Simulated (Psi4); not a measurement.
# C2H3BF− (SMILES C#C[BH2-]F): OMP2/aug-cc-pVDZ (density fitting for correlation)

What is the energy change on altering one bond length of C2H3BF− at OMP2/aug-cc-pVDZ (density fitting for correlation)? 

The calculation is run with Psi4 1.11.

### Step 1. The structure to begin with

C2H3BF− has 7 atoms, charge -1, and is taken as a singlet. SMILES: `C#C[BH2-]F`. The shape is that of a GFN2-xTB optimisation.

Bond lengths: C1–C2 1.203 Å, C2–B3 1.581 Å, B3–F4 1.453 Å, C1–H5 1.060 Å, B3–H6 1.227 Å, B3–H7 1.227 Å. Angles: C1–C2–B3 178.6°, C2–B3–F4 109.8°, C2–C1–H5 179.4°, C2–B3–H6 109.9°, C2–B3–H7 109.9°, F4–B3–H6 108.0°, F4–B3–H7 108.0°, H6–B3–H7 111.2°.

### Step 2. The energy at OMP2/aug-cc-pVDZ (density fitting for correlation)

Input file c2h3bf.json:

```json
{
  "schema_name": "qcschema_input",
  "schema_version": 1,
  "molecule": {
    "schema_name": "qcschema_molecule",
    "schema_version": 2,
    "symbols": ["C", "C", "B", "F", "H", "H", "H"],
    "geometry": [-2.24478677, 2.13429448, -1.41582061, -0.73563259, 0.72049588, -0.46974812, 1.29107979, -1.07973282, 0.78788351, 0.34931587, -3.65815073, 0.82698195, -3.5859254, 3.36144483, -2.25540703, 1.67641384, -0.42594427, 2.97841624, 3.24955415, -1.05242627, -0.45232485],
    "molecular_charge": -1,
    "molecular_multiplicity": 1,
    "fix_symmetry": "c1"
  },
  "driver": "energy",
  "model": {
    "method": "omp2",
    "basis": "aug-cc-pVDZ"
  },
  "keywords": {
    "puream": true,
    "e_convergence": 1e-09,
    "d_convergence": 1e-08,
    "scf_type": "pk",
    "num_frozen_docc": 4
  }
}
```

On the command line:

```sh
psi4 --qcschema c2h3bf.json -n 1 --memory 1600MB
```

stdout:

```text
[...]
  Running in c1 symmetry.
[...]
  Nuclear repulsion =   87.442701594708439
[...]
  Multiplicity = 1
[...]
  Nalpha       = 15
  Nbeta        = 15
[...]
    Number of basis functions: 119
[...]
   @RHF iter   1:  -201.49433849352988   -1.34149e+00   3.99942e-03 ADIIS/DIIS
[...]
   @RHF iter  12:  -201.63133934665939   -2.82796e-11   7.28496e-09 DIIS
[...]
    Orbital Energies [Eh]
    ---------------------
    Doubly Occupied:
       1A    -26.031728     2A    -11.038863     3A    -11.035138
       4A     -7.389766     5A     -1.318153     6A     -0.834403
       7A     -0.579842     8A     -0.519749     9A     -0.423761
      10A     -0.411664    11A     -0.396948    12A     -0.271887
      13A     -0.251804    14A     -0.207338    15A     -0.178922
[...]
  @RHF Final Energy:  -201.63133934665939
   => Energetics <=
    Nuclear Repulsion Energy =             87.4427015947084385
    One-Electron Energy =                -456.3681496217718063
    Two-Electron Energy =                 167.2941086804039514
    Total Energy =                       -201.6313393466593880
[...]
 Multipole Moments:
 ------------------------------------------------------------------------------------
     Multipole            Electronic (a.u.)      Nuclear  (a.u.)        Total (a.u.)
 ------------------------------------------------------------------------------------
 L = 1.  Multiply by 2.5417464519 to convert [e a0] to [Debye]
 Dipole X            :         -0.7690038           -0.0459370           -0.8149408
 Dipole Y            :         -3.2700952            3.6893934            0.4192981
 Dipole Z            :          0.2431501           -0.6934090           -0.4502589
 Magnitude           :                                                    1.0211134
[...]
	Warning: cc_lambda option is changed to TRUE
	For this residual convergence, default PCG convergence is:     1.00e-07
[...]
	DF-MP2 Total Energy (a.u.)         :  -202.20826330985116
[...]
	DF-MP2 Total Energy (a.u.)         :  -202.21608962673864
[...]
	DF-OMP2 Total Energy (a.u.)        :  -202.21608962674151
[...]
```

The result, in JSON:

```text
{
 "driver": "energy",
 "model": {
  "method": "omp2",
  "basis": "aug-cc-pVDZ"
 },
 "success": true,
 "return_result": -202.2160896267415,
 "properties": {
  "calcinfo_nbasis": 119,
  "calcinfo_nmo": 119,
  "calcinfo_nalpha": 15,
  "calcinfo_nbeta": 15,
  "calcinfo_natom": 7,
  "nuclear_repulsion_energy": 87.44270159470844,
  "return_energy": -202.2160896267415,
  "scf_one_electron_energy": -456.3681496217718,
  "scf_two_electron_energy": 167.29410868040395,
  "scf_dipole_moment": [-0.8149407809995364, 0.41929812271090006, -0.45025891003614116],
  "scf_total_energy": -201.6313393466594,
  "scf_iterations": 12,
  "mp2_singles_energy": 0.0,
  "mp2_doubles_energy": -0.5769239631917831,
  "mp2_correlation_energy": -0.5769239631917742,
  "mp2_total_energy": -202.20826330985116
 }
}
```

Run time: 72 s. Hardware: 1 thread of Intel Xeon Platinum 8259CL at 2.50GHz (Skylake/Cascade Lake), shared host; peak memory 0.58 GiB.

### Step 3. The distorted shape

Input file calc.dat:

```
memory 1600 MB

molecule mol {
  -1 1
  C     -2.045864     1.891516    -1.281617
  C     -1.247254     1.143366    -0.780977
  B      0.683210    -0.571370     0.416930
  F      0.184850    -1.935810     0.437620
  H     -2.755564     2.540896    -1.725907
  H      0.887120    -0.225400     1.576110
  H      1.719590    -0.556920    -0.239360
  symmetry c1
}

set basis aug-cc-pVDZ
set puream true
set e_convergence 1e-09
set d_convergence 1e-08
set scf_type pk
set num_frozen_docc 4

energy('omp2')
print_variables()
```

On the command line:

```sh
psi4 -i calc.dat -o calc.out -n 1
```

calc.out:

```text
[...]
  Running in c1 symmetry.
[...]
  Nuclear repulsion =   73.756227480493607
[...]
  Multiplicity = 1
[...]
  Nalpha       = 15
  Nbeta        = 15
[...]
    Number of basis functions: 119
[...]
   @RHF iter   1:  -201.42097094998311   -1.80587e+00   3.88452e-03 ADIIS/DIIS
[...]
   @RHF iter  12:  -201.54169210440904   -5.65592e-12   4.17559e-09 DIIS
[...]
    Orbital Energies [Eh]
    ---------------------
    Doubly Occupied:
       1A    -26.119732     2A    -11.007176     3A    -10.997602
       4A     -7.535734     5A     -1.398447     6A     -0.792304
       7A     -0.589564     8A     -0.512058     9A     -0.491224
      10A     -0.473713    11A     -0.425906    12A     -0.300341
      13A     -0.214518    14A     -0.172604    15A     -0.172571
[...]
  @RHF Final Energy:  -201.54169210440904
   => Energetics <=
    Nuclear Repulsion Energy =             73.7562274804936067
    One-Electron Energy =                -428.1888516467026875
    Two-Electron Energy =                 152.8909320618000152
    Total Energy =                       -201.5416921044090373
[...]
 Multipole Moments:
 ------------------------------------------------------------------------------------
     Multipole            Electronic (a.u.)      Nuclear  (a.u.)        Total (a.u.)
 ------------------------------------------------------------------------------------
 L = 1.  Multiply by 2.5417464519 to convert [e a0] to [Debye]
 Dipole X            :          1.0991930           -0.5058734            0.5933196
 Dipole Y            :         -4.9249049            4.0979322           -0.8269727
 Dipole Z            :          1.4013856           -0.9788125            0.4225732
 Magnitude           :                                                    1.1020345
[...]
	Warning: cc_lambda option is changed to TRUE
	For this residual convergence, default PCG convergence is:     1.00e-07
[...]
	DF-MP2 Total Energy (a.u.)         :  -202.11337302409891
[...]
	DF-MP2 Total Energy (a.u.)         :  -202.12349913515027
[...]
	DF-OMP2 Total Energy (a.u.)        :  -202.12349913519421
[...]
```

It took 70 s on 1 thread of Intel Xeon Platinum 8259CL at 2.50GHz (Skylake/Cascade Lake), shared host; peak memory 0.58 GiB.

### Step 4. Results

At OMP2/aug-cc-pVDZ (density fitting for correlation), 4 core orbitals frozen:

| quantity | value |
| --- | --- |
| first shape: total energy | -202.21609 Eh |
| first shape: HOMO energy (Hartree–Fock orbitals) | -4.87 eV |
| first shape: LUMO energy (Hartree–Fock orbitals) | 3.38 eV |
| first shape: HOMO–LUMO gap (to an unbound level, set by the basis) | 8.25 eV |
| first shape: correlation energy (4 core orbitals frozen) | -584.8 mEh |
| distorted shape: total energy | -202.12350 Eh |
| distorted shape: HOMO energy (Hartree–Fock orbitals) | -4.70 eV |
| distorted shape: LUMO energy (Hartree–Fock orbitals) | 3.68 eV |
| distorted shape: HOMO–LUMO gap (to an unbound level, set by the basis) | 8.37 eV |
| distorted shape: correlation energy (4 core orbitals frozen) | -581.8 mEh |
| energy change with the C2–B3 bond stretched from 1.581 to 2.846 Å | 2.520 eV |

What this shows: With the C2–B3 bond stretched from 1.581 to 2.846 Å the energy rises by 2.52 eV (243 kJ/mol). The first shape isn't relaxed at this level, so the change isn't measured from a minimum.
